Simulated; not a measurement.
**NaB2: a trial structure relaxed**

Where does this trial cell of NaB2 go when cell and atoms are let free?

Method: DFT PBE, scalar-relativistic, plane waves, PAW.

## 1. Starting point

The structure is hexagonal, space group P6/mmm (No. 191). The conventional cell has a = 3.398 Å, b = 3.398 Å, c = 3.758 Å, α = 90.00°, β = 90.00°, γ = 120.00°. Na (site symmetry 6/mmm) has 12 B at 2.72 Å as nearest neighbours. Around B (site symmetry -6m2) lie 3 B at 1.96 Å and 6 Na at 2.72 Å.

Coordinates:

```cif
data_structure
_symmetry_space_group_name_H-M 'P6/mmm'
_symmetry_Int_Tables_number 191
_cell_length_a 3.3975
_cell_length_b 3.3975
_cell_length_c 3.7581
_cell_angle_alpha 90.000
_cell_angle_beta 90.000
_cell_angle_gamma 120.000
_cell_volume 37.57
loop_
_atom_site_label
_atom_site_type_symbol
_atom_site_symmetry_multiplicity
_atom_site_Wyckoff_symbol
_atom_site_fract_x
_atom_site_fract_y
_atom_site_fract_z
_atom_site_occupancy
Na1 Na 1 a 0.00000 0.00000 0.00000 1
B1 B 2 d 0.33333 0.66667 0.50000 1
```

Recipe of the guess: species swapped into a database cell of EuSi2 (P6/mmm, No. 191), with Na on the Eu sites and B on the Si sites. Lengths come from tabulated atomic sizes and are only a guess.

## 2. A first look at the guess

The input, input.yaml:

```yaml
crystal:
  lattice:
    - [3.39753683, 0.0, 0.0]
    - [-1.69876841, 2.9423532, 0.0]
    - [0.0, 0.0, 3.75808475]
  atoms:
    - { symbol: Na, position: [0.0, 0.0, 0.0] }
    - { symbol: B, position: [0.33333333, 0.66666667, 0.5] }
    - { symbol: B, position: [0.66666667, 0.33333333, 0.5] }
basis:
  ecutwfc: 420
kpoints:
  mp_grid: { grid: [6, 6, 4] }
hamiltonian:
  xc: pbe
scf:
  occupations: { method: gaussian, width: 0.1 }
  lower_state_search: "off"
output:
  forces: true
  stress: true
  eigenvalues: true
```

Started as:

```
dft run input.yaml --threads 1 --pin off --max-ram 2560MiB --backend cpu --events-out ev --progress --plain --runs-dir out
```

Standard output, cut to the lines that bear on the results:

```text
Warning: RAYON_NUM_THREADS=1 ignored (pool sized by the plan → 1); use --threads N
[...]
Pseudopotentials: kind: paw
Pseudopotential: Na, paw, valence charge 9, recommended cutoff 420 eV (normal), Na.paw
Pseudopotential: B, paw, valence charge 3, recommended cutoff 420 eV (normal), B.paw
Functional definition: PBE
[...]
Crystal: 3 atoms, lattice volume = 37.569 Å³
Basis set: ecut = 420 eV, 733 PW (Γ), exchange–correlation on 48×48×54 points (8 copies of the dense FFT grid, shifted against one another)
Bands: 12, of which v1, the nominal top of the filled ones, is band 8 counted from 1 (7 counted from 0)
Symmetry: 24 space group operations
Space group: P6/mmm (ITA 191), of the structure as read, at distance tolerance 3.3e-5 Å
k-points: 21 of 144
[...]
SCF iter   1: F=—  HF=-1796.467510 eV  |F-HF|=—  |Δ(HF+E_count)|=         —  Δρ=4.38e-3  dr2=8.55e-3  ethr=1.77e-3  ⟨swp⟩=5.0  Hψ=1270  notcnv=0
[...]
SCF iter   6: F=-1796.465728 eV  HF=-1796.465728 eV  |F-HF|=5.28e-10  |Δ(HF+E_count)|=   4.90e-8  Δρ=1.10e-6  dr2=3.35e-10  ethr=2.34e-10  ⟨swp⟩=3.0  Hψ=875  notcnv=0
[...]
SCF converged after 6 iterations
Free energy (F): -1796.465728 eV
[...]
E sigma→0 (E₀):  -1796.460209 eV
Entropy (-TS):   -0.011038 eV (-3.679 meV/atom)
Fermi energy:    4.862493 eV
[...]
--- Forces (eV/Å), atoms counted from 1 ---
  atom   1  Na    -0.00000000    -0.00000000     0.00000000
  atom   2  B     -0.00000000    -0.00000000     0.00000000
  atom   3  B      0.00000000     0.00000000    -0.00000000
[...]
--- Stress (GPa, compression-positive) ---
      -23.177639       0.000000       0.000000
        0.000000     -23.177639       0.000000
        0.000000       0.000000       7.425377
  P = ⅓ Tr σ = -12.9766 GPa (-129.766 kbar)
--- Band table (eV; the first three rows and the last of 21) ---
  k-point 0: bands = ["-45.8121", "-17.7313", "-17.7233", "-17.7233", "-4.8705", "4.0763", "5.4793", "5.4793", "9.3197", "10.4513", "11.1932", "11.1933"]
[...]
```

Wall time 0.64 s (1 thread of Arm Neoverse V2, shared host); peak memory 0.26 GiB.

Read-out: pressure -13.0 GPa, largest force 0.00 eV/Å, gap on this mesh none (metal). A cheap, loose relaxation comes first.

## 3. Rough relaxation on the coarse mesh

input.yaml: that of step 2 with these lines changed.

```diff
@@ -22 +22,6 @@
   eigenvalues: true
+relax:
+  adjacent_minimum: "off"
+  f_tol: 0.04
+  max_steps: 70
+  cell: { stress_tol: 0.4 }
```

Started as:

```
dft run input.yaml --threads 1 --pin off --max-ram 2560MiB --backend cpu --events-out ev --progress --plain --runs-dir out
```

Standard output:

```text
Warning: RAYON_NUM_THREADS=1 ignored (pool sized by the plan → 1); use --threads N
Engine: dft, aarch64-unknown-linux-gnu
[... 4 set-up lines as earlier in the session ...]
  parameter kappa = 0.804
  parameter beta = 0.06672455060314922
  exchange = pbe_x(kappa = kappa, mu = beta*pi^2/3)
  correlation = pbe_c(beta = beta)
Crystal: 3 atoms, lattice volume = 37.569 Å³
Basis set: ecut = 420 eV, 733 PW (Γ), exchange–correlation on 48×48×54 points (8 copies of the dense FFT grid, shifted against one another)
Bands: 12, of which v1, the nominal top of the filled ones, is band 8 counted from 1 (7 counted from 0)
[... 2 set-up lines as earlier in the session ...]
k-points: 21 of 144
Non-local potential: Na, projectors of the file, l = 0: 3, l = 1: 2, l = 2: 1
Non-local potential: B, projectors of the file, l = 0: 2, l = 1: 2, l = 2: 1
PAW form: soft (Blöchl's): semilocal exchange-correlation on the pseudo side does not see the compensation charge
PAW one-centre angular grid: Na, 110 points (default); XC on 64 Gauss nodes
PAW one-centre angular grid: B, 110 points (default); XC on 64 Gauss nodes
Initial density: superposition of atomic densities (neutral atoms: chi_scale 0, normalization atom), corrected by the library's trained network
Initial wavefunctions: pseudopotential atomic-orbital guess
Functional: x = pbe(κ = 0.804, μ = 0.2195149727645171), c = pbe(β = 0.06672455060314922)
SCF iter   1: F=—  HF=-1796.467508 eV  |F-HF|=—  |Δ(HF+E_count)|=         —  Δρ=4.38e-3  dr2=8.55e-3  ethr=1.77e-3  ⟨swp⟩=5.0  Hψ=1270  notcnv=0
preconditioner: auto → none  [insulator: Δε(μ)=0.129 eV  Ē_g=9.836 eV  σ=0.100 eV  W_gap=0.61  n_scr=8 (ndim 8)  ℏωp=16.0 eV  f_vac=0.000  D(μ)=1.73/eV (n_scr^D=20)  ε∞_Penn≈3.7]
SCF iter   2: F=—  HF=-1796.465487 eV  |F-HF|=—  |Δ(HF+E_count)|=   2.02e-3  Δρ=9.97e-4  dr2=1.95e-4  ethr=5.70e-5  ⟨swp⟩=1.9  Hψ=459  notcnv=0
SCF iter   3: F=—  HF=-1796.465660 eV  |F-HF|=—  |Δ(HF+E_count)|=   1.73e-4  Δρ=5.22e-4  dr2=4.62e-5  ethr=1.30e-6  ⟨swp⟩=2.9  Hψ=395  notcnv=0
SCF iter   4: F=—  HF=-1796.465727 eV  |F-HF|=—  |Δ(HF+E_count)|=   6.72e-5  Δρ=6.14e-5  dr2=7.78e-7  ethr=3.08e-7  ⟨swp⟩=2.0  Hψ=311  notcnv=0
iter 5 did not close the SCF: its close was put off for the readings that it lacked (scf_convergence_deferred on its scf_iter line)
SCF iter   5: F=-1796.465728 eV  HF=-1796.465728 eV  |F-HF|=4.16e-8  |Δ(HF+E_count)|=   1.13e-6  Δρ=1.01e-5  dr2=3.51e-8  ethr=5.19e-9  ⟨swp⟩=2.0  Hψ=385  notcnv=0
SCF iter   6: F=-1796.465728 eV  HF=-1796.465728 eV  |F-HF|=5.29e-10  |Δ(HF+E_count)|=   4.73e-8  Δρ=1.10e-6  dr2=3.35e-10  ethr=2.34e-10  ⟨swp⟩=3.0  Hψ=875  notcnv=0
SCF 1 converged in 6 iterations: F = -1796.465728 eV  dr2 = 3.35e-10
relax step   1: F+E_penalty+E_count = -1796.46572824 eV  Δ(F+E_penalty+E_count) = +0.000e0 eV  max|allowed force component| = 3.331e-16 eV/Å  Δτ_max = 0.0000 Å  P = -12.977 GPa  Ω = 37.569 Å³  (6 SCF iters, dr2 threshold 1.00e-7 eV, accepted)
Crystal: 3 atoms, lattice volume = 35.155 Å³
Basis set: ecut = 420 eV, 721 PW (Γ), exchange–correlation on 48×48×54 points (8 copies of the dense FFT grid, shifted against one another)
Initial density: handed on by an earlier stage of this run
Initial wavefunctions: those handed on with the density
iter 1 solved again at ethr=2.85e-4 eV; its pass at ethr=3.10e-3 eV (dr2=4.27e-2 eV) is discarded
SCF iter   1: F=—  HF=-1797.004483 eV  |F-HF|=—  |Δ(HF+E_count)|=         —  Δρ=8.66e-3  dr2=4.30e-2  ethr=2.85e-4  ⟨swp⟩=1.0  Hψ=1756  notcnv=0
preconditioner: auto → none  [insulator: Δε(μ)=0.157 eV  Ē_g=19.043 eV  σ=0.100 eV  W_gap=0.70  n_scr=8 (ndim 8)  ℏωp=22.6 eV  f_vac=0.000  D(μ)=1.75/eV (n_scr^D=20)  ε∞_Penn≈2.4]
SCF iter   2: F=—  HF=-1796.987656 eV  |F-HF|=—  |Δ(HF+E_count)|=   1.68e-2  Δρ=2.44e-3  dr2=1.77e-3  ethr=2.85e-4  ⟨swp⟩=2.0  Hψ=399  notcnv=0
SCF iter   3: F=—  HF=-1796.987318 eV  |F-HF|=—  |Δ(HF+E_count)|=   3.38e-4  Δρ=6.50e-4  dr2=5.32e-5  ethr=1.18e-5  ⟨swp⟩=2.1  Hψ=314  notcnv=0
SCF iter   4: F=—  HF=-1796.987349 eV  |F-HF|=—  |Δ(HF+E_count)|=   3.11e-5  Δρ=1.18e-4  dr2=1.91e-6  ethr=3.55e-7  ⟨swp⟩=2.4  Hψ=330  notcnv=0
SCF iter   5: F=-1796.987351 eV  HF=-1796.987351 eV  |F-HF|=6.03e-8  |Δ(HF+E_count)|=   1.59e-6  Δρ=1.30e-5  dr2=3.77e-8  ethr=2.00e-9  ⟨swp⟩=5.9  Hψ=1216  notcnv=0
SCF 2 converged in 5 iterations: F = -1796.987351 eV  dr2 = 3.77e-8
relax step   2: F+E_penalty+E_count = -1796.98735067 eV  Δ(F+E_penalty+E_count) = -5.216e-1 eV  max|allowed force component| = 2.529e-16 eV/Å  Δτ_max = 0.0000 Å  P = -6.699 GPa  Ω = 35.155 Å³  energy of the carried Pulay correction = +1.447e-3 eV  (5 SCF iters, dr2 threshold 3.00e-7 eV, accepted)
Crystal: 3 atoms, lattice volume = 33.276 Å³
Basis set: ecut = 420 eV, 649 PW (Γ), exchange–correlation on 48×48×54 points (8 copies of the dense FFT grid, shifted against one another)
iter 1 solved again at ethr=4.11e-4 eV; its pass at ethr=3.10e-3 eV (dr2=6.16e-2 eV) is discarded
SCF iter   1: F=—  HF=-1797.267439 eV  |F-HF|=—  |Δ(HF+E_count)|=         —  Δρ=1.10e-2  dr2=6.21e-2  ethr=4.11e-4  ⟨swp⟩=1.0  Hψ=1752  notcnv=0
preconditioner: auto → none  [insulator: Δε(μ)=0.207 eV  Ē_g=19.595 eV  σ=0.100 eV  W_gap=0.58  n_scr=8 (ndim 8)  ℏωp=23.2 eV  f_vac=0.000  D(μ)=2.23/eV (n_scr^D=22)  ε∞_Penn≈2.4]
SCF iter   2: F=—  HF=-1797.252556 eV  |F-HF|=—  |Δ(HF+E_count)|=   1.49e-2  Δρ=3.77e-3  dr2=8.52e-3  ethr=4.11e-4  ⟨swp⟩=2.0  Hψ=399  notcnv=0
SCF iter   3: F=—  HF=-1797.250626 eV  |F-HF|=—  |Δ(HF+E_count)|=   1.93e-3  Δρ=1.47e-3  dr2=4.35e-4  ethr=5.68e-5  ⟨swp⟩=1.4  Hψ=320  notcnv=0
SCF iter   4: F=—  HF=-1797.250738 eV  |F-HF|=—  |Δ(HF+E_count)|=   1.12e-4  Δρ=2.33e-4  dr2=1.22e-5  ethr=2.90e-6  ⟨swp⟩=2.0  Hψ=325  notcnv=0
SCF iter   5: F=—  HF=-1797.250782 eV  |F-HF|=—  |Δ(HF+E_count)|=   4.40e-5  Δρ=3.63e-5  dr2=2.79e-7  ethr=2.00e-9  ⟨swp⟩=4.0  Hψ=1340  notcnv=0
SCF iter   6: F=-1797.250782 eV  HF=-1797.250782 eV  |F-HF|=7.33e-9  |Δ(HF+E_count)|=   2.33e-7  Δρ=4.81e-6  dr2=1.72e-8  ethr=1.86e-9  ⟨swp⟩=2.0  Hψ=864  notcnv=0
SCF 3 converged in 6 iterations: F = -1797.250782 eV  dr2 = 1.72e-8
relax step   3: F+E_penalty+E_count = -1797.25078215 eV  Δ(F+E_penalty+E_count) = -2.634e-1 eV  max|allowed force component| = 1.419e-16 eV/Å  Δτ_max = 0.0000 Å  P = +1.060 GPa  Ω = 33.276 Å³  energy of the carried Pulay correction = +2.622e-3 eV  (6 SCF iters, dr2 threshold 3.00e-7 eV, accepted)
Crystal: 3 atoms, lattice volume = 33.834 Å³
Basis set: ecut = 420 eV, 651 PW (Γ), exchange–correlation on 48×48×54 points (8 copies of the dense FFT grid, shifted against one another)
iter 1 solved again at ethr=4.37e-5 eV; its pass at ethr=3.10e-3 eV (dr2=6.56e-3 eV) is discarded
SCF iter   1: F=—  HF=-1797.294330 eV  |F-HF|=—  |Δ(HF+E_count)|=         —  Δρ=3.11e-3  dr2=6.54e-3  ethr=4.37e-5  ⟨swp⟩=1.0  Hψ=1719  notcnv=0
preconditioner: auto → none  [metal: Δε(μ)=0.046 eV  Ē_g=10.783 eV  σ=0.100 eV  W_gap=0.25  n_scr=2 (ndim 8)  ℏωp=16.9 eV  f_vac=0.000  D(μ)=2.17/eV (n_scr^D=22)]
SCF iter   2: F=—  HF=-1797.292875 eV  |F-HF|=—  |Δ(HF+E_count)|=   1.46e-3  Δρ=1.38e-3  dr2=4.06e-4  ethr=4.36e-5  ⟨swp⟩=2.0  Hψ=295  notcnv=0
SCF iter   3: F=—  HF=-1797.292868 eV  |F-HF|=—  |Δ(HF+E_count)|=   6.27e-6  Δρ=6.79e-4  dr2=5.69e-5  ethr=2.70e-6  ⟨swp⟩=2.2  Hψ=302  notcnv=0
SCF iter   4: F=—  HF=-1797.292962 eV  |F-HF|=—  |Δ(HF+E_count)|=   9.33e-5  Δρ=1.04e-4  dr2=1.24e-6  ethr=3.79e-7  ⟨swp⟩=2.2  Hψ=312  notcnv=0
SCF iter   5: F=-1797.292963 eV  HF=-1797.292963 eV  |F-HF|=5.41e-8  |Δ(HF+E_count)|=   1.35e-6  Δρ=1.53e-5  dr2=4.12e-8  ethr=2.00e-9  ⟨swp⟩=5.4  Hψ=1221  notcnv=0
SCF 4 converged in 5 iterations: F = -1797.292963 eV  dr2 = 4.12e-8
relax step   4: F+E_penalty+E_count = -1797.29296318 eV  Δ(F+E_penalty+E_count) = -4.218e-2 eV  max|allowed force component| = 1.604e-16 eV/Å  Δτ_max = 0.0000 Å  P = +1.167 GPa  Ω = 33.834 Å³  energy of the carried Pulay correction = +2.191e-3 eV  (5 SCF iters, dr2 threshold 3.00e-7 eV, accepted)
Crystal: 3 atoms, lattice volume = 34.392 Å³
iter 1 solved again at ethr=1.51e-5 eV; its pass at ethr=3.10e-3 eV (dr2=2.27e-3 eV) is discarded
SCF iter   1: F=—  HF=-1797.294789 eV  |F-HF|=—  |Δ(HF+E_count)|=         —  Δρ=1.71e-3  dr2=2.22e-3  ethr=1.51e-5  ⟨swp⟩=1.1  Hψ=1562  notcnv=0
preconditioner: auto → none  [metal: Δε(μ)=0.043 eV  Ē_g=10.728 eV  σ=0.100 eV  W_gap=0.23  n_scr=2 (ndim 8)  ℏωp=16.8 eV  f_vac=0.000  D(μ)=2.16/eV (n_scr^D=22)]
SCF iter   2: F=—  HF=-1797.294141 eV  |F-HF|=—  |Δ(HF+E_count)|=   6.48e-4  Δρ=4.69e-4  dr2=1.17e-4  ethr=1.48e-5  ⟨swp⟩=2.0  Hψ=298  notcnv=0
SCF iter   3: F=—  HF=-1797.294150 eV  |F-HF|=—  |Δ(HF+E_count)|=   8.44e-6  Δρ=1.64e-4  dr2=6.60e-6  ethr=7.79e-7  ⟨swp⟩=2.2  Hψ=296  notcnv=0
SCF iter   4: F=-1797.294150 eV  HF=-1797.294150 eV  |F-HF|=2.74e-8  |Δ(HF+E_count)|=   4.63e-7  Δρ=2.71e-5  dr2=1.21e-7  ethr=2.00e-9  ⟨swp⟩=3.4  Hψ=1057  notcnv=0
SCF 5 converged in 4 iterations: F = -1797.294150 eV  dr2 = 1.21e-7
relax step   5: F+E_penalty+E_count = -1797.29415007 eV  Δ(F+E_penalty+E_count) = -1.187e-3 eV  max|allowed force component| = 3.269e-16 eV/Å  Δτ_max = 0.0000 Å  P = -0.273 GPa  Ω = 34.392 Å³  energy of the carried Pulay correction = +1.812e-3 eV  (4 SCF iters, dr2 threshold 3.00e-7 eV, accepted)
Basis set: ecut = 420 eV, 651 PW (Γ), exchange–correlation on 48×48×60 points (8 copies of the dense FFT grid, shifted against one another)
Initial wavefunctions: pseudopotential atomic-orbital guess (no wavefunctions were taken with the density)
iter 1 solved again at ethr=1.38e-7 eV; its pass at ethr=3.10e-3 eV (dr2=2.08e-5 eV) is discarded
SCF iter   1: F=—  HF=-1797.297458 eV  |F-HF|=—  |Δ(HF+E_count)|=         —  Δρ=6.03e-4  dr2=7.57e-6  ethr=1.38e-7  ⟨swp⟩=3.0  Hψ=1986  notcnv=0
preconditioner: auto → none  [metal: Δε(μ)=0.043 eV  Ē_g=10.745 eV  σ=0.100 eV  W_gap=0.23  n_scr=2 (ndim 8)  ℏωp=16.8 eV  f_vac=0.000  D(μ)=2.17/eV (n_scr^D=22)]
SCF iter   2: F=—  HF=-1797.297996 eV  |F-HF|=—  |Δ(HF+E_count)|=   5.37e-4  Δρ=3.03e-4  dr2=2.02e-6  ethr=5.05e-8  ⟨swp⟩=2.4  Hψ=359  notcnv=0
SCF iter   3: F=—  HF=-1797.298176 eV  |F-HF|=—  |Δ(HF+E_count)|=   1.80e-4  Δρ=3.89e-5  dr2=4.08e-7  ethr=1.35e-8  ⟨swp⟩=2.0  Hψ=351  notcnv=0
SCF iter   4: F=—  HF=-1797.298178 eV  |F-HF|=—  |Δ(HF+E_count)|=   1.48e-6  Δρ=5.99e-6  dr2=4.04e-9  ethr=2.72e-9  ⟨swp⟩=2.1  Hψ=310  notcnv=0
SCF iter   5: F=-1797.298178 eV  HF=-1797.298178 eV  |F-HF|=7.74e-9  |Δ(HF+E_count)|=   1.23e-8  Δρ=2.26e-6  dr2=3.58e-10  ethr=1.28e-11  ⟨swp⟩=4.0  Hψ=788  notcnv=0
SCF 6 converged in 5 iterations: F = -1797.298178 eV  dr2 = 3.58e-10
relax step   6: F+E_penalty+E_count = -1797.29817757 eV  Δ(F+E_penalty+E_count) = -4.027e-3 eV  max|allowed force component| = 3.454e-16 eV/Å  Δτ_max = 0.0000 Å  P = -0.137 GPa  Ω = 34.392 Å³  stress off target by 3.15e-1 GPa  SCF on the basis re-selected at this cell (its energy is not comparable with the rows above)  (5 SCF iters)
basis re-selected at this cell: Δ(F+E_penalty+E_count) = -4.027e-3 eV, ΔP = +0.137 GPa vs the last step (what re-selecting the basis moved, of the pressure what is left beyond the Pulay correction that the steps carried, after the strain that the cell walked since its last selection, with what the two solves' SCF thresholds leave and, on support functions, any second-order correction that the steps lacked; it is no measure of the basis error at this ecutwfc). The dense FFT grid was sized anew with the basis: this SCF ran on 24×24×30 points, the steps before it on 24×24×27, so part of this shift can come from that change (see relax.cell in the input reference). This SCF's stress stands 3.15e-1 GPa from its target on what of the cell is left free (relax.cell.stress_tol is 4.00e-1 GPa) and its largest allowed force component is 3.45e-16 eV/Å (relax.f_tol is 4.00e-2 eV/Å): within both
SCF converged after 5 iterations
Free energy (F): -1797.298178 eV
Harris-Foulkes:  -1797.298178 eV  (|F-HF|=7.74e-9)
Internal energy: -1797.287335 eV  (E = F + TS)
E sigma→0 (E₀):  -1797.292756 eV
Entropy (-TS):   -0.010842 eV (-3.614 meV/atom)
Fermi energy:    5.532822 eV
--- Per-component energies (eV) ---
  E_band       = -185.061518
  E_kinetic    = 213.308062
  E_local      = -1273.363714  (includes V_loc(G=0)·N_el)
  E_nonlocal   = 140.133785
  E_hartree    = 452.075188
  E_xc         = -101.886902
  E_vxc        = -124.568018  (∫ρ·V_xc dr)
  E_paw        = -420.157970  (= ΣΔE_a)
  E_vpaw       = -44.722063  (= ΣTr[D̂ρ^β])
  E_aug_tail   = -0.000066  (compensation charges beyond the density's cutoff)
  E_ewald      = -807.395719
  E_smearing   = -0.010842  (= −TS)
  E_closure    = -0.000000  (closes the sum)
  Σ components = -1797.298178   (vs F -1797.298178, Δ=0.00e0)
--- Forces (eV/Å), atoms counted from 1 ---
  atom   1  Na    -0.00000000     0.00000000     0.00000000
  atom   2  B      0.00000000    -0.00000000     0.00000000
  atom   3  B     -0.00000000     0.00000000     0.00000000
  max |Σ_I F_I| component: 1.85e-17 eV/Å
--- Stress (GPa, compression-positive) ---
       -0.314976       0.000000      -0.000000
        0.000000      -0.314976       0.000000
       -0.000000       0.000000       0.219686
  P = ⅓ Tr σ = -0.1368 GPa (-1.368 kbar)
--- Band table (eV; the first three rows and the last of 21) ---
  k-point 0: bands = ["-45.6984", "-17.5737", "-17.5666", "-17.5666", "-4.8177", "3.1140", "7.2796", "7.2796", "7.7125", "14.2915", "14.2915", "16.1636"]
  k-point 1: bands = ["-45.6984", "-17.5810", "-17.5664", "-17.5664", "-4.6272", "1.9799", "7.3069", "7.3069", "9.7945", "14.2731", "14.2731", "15.9704"]
  k-point 2: bands = ["-45.6983", "-17.5884", "-17.5663", "-17.5663", "-4.4100", "1.1420", "7.3348", "7.3348", "12.5238", "14.2552", "14.2552", "15.8503"]
  k-point 20: bands = ["-45.6754", "-17.7092", "-17.7092", "-17.5340", "0.2885", "0.2885", "1.8851", "6.6276", "6.6276", "13.0100", "17.3714", "17.3714"]
--- Relaxed structure (5 steps of the walk, 5 accepted, 1 SCFs on fresh bases) ---
  F+E_penalty+E_count = -1797.29817757 eV   max|allowed force component| = 3.454e-16 eV/Å   (the final SCF, on the basis selected at the relaxed cell)
  cell:  # Å, volume = 34.3917 Å³
    - [3.039085734574441, -2.5821897516785927e-9, -2.116532374071405e-34]
    - [-1.5195428650509786, 2.631925451711453, 1.3402616937303658e-34]
    - [7.203506487371781e-35, 3.6017532436858905e-35, 4.299693180631352]
  atoms:
    - { symbol: Na, position: [1.6207207921170607e-34, 2.1818476855168874e-35, 4.0971424792830624e-35] }
    - { symbol: B, position: [0.3333333333333333, 0.6666666666666667, 0.5] }
    - { symbol: B, position: [0.6666666666666667, 0.33333333333333337, 0.5] }
```

Wall time 4.1 s (1 thread of Arm Neoverse V2, shared host); peak memory 0.27 GiB.

The steps of the relaxation:

| step | energy from step 1 (eV/cell) | largest force component (eV/Å) | pressure (GPa) | volume (Å³) |
| --- | --- | --- | --- | --- |
| 1 | 0.0000 | 0.0000 | -12.98 | 37.57 |
| 2 | -0.5216 | 0.0000 | -6.70 | 35.15 |
| 3 | -0.7851 | 0.0000 | 1.06 | 33.28 |
| 4 | -0.8272 | 0.0000 | 1.17 | 33.83 |
| 5 | -0.8284 | 0.0000 | -0.27 | 34.39 |
| 6 | -0.8325 | 0.0000 | -0.14 | 34.39 |

Step 1 is the start. Step 6 repeats the geometry before it on a plane-wave basis chosen anew for that cell, so its energy need not be comparable with the rows above.

|  | before | after | change |
| --- | --- | --- | --- |
| a (Å) | 3.398 | 3.039 | -10.6 % |
| b (Å) | 3.398 | 3.039 | -10.6 % |
| c (Å) | 3.758 | 4.300 | +14.4 % |
| volume (Å³/atom) | 12.52 | 11.46 | -8.5 % |
| shortest distance (Å) | 1.962 | 1.755 | -10.6 % |
| space group (0.01 Å) | P6/mmm | P6/mmm | same |

The run keeps the 24 symmetry operations of the start, so it could not have lowered the symmetry.

(Part 1 of 2 ends here.)
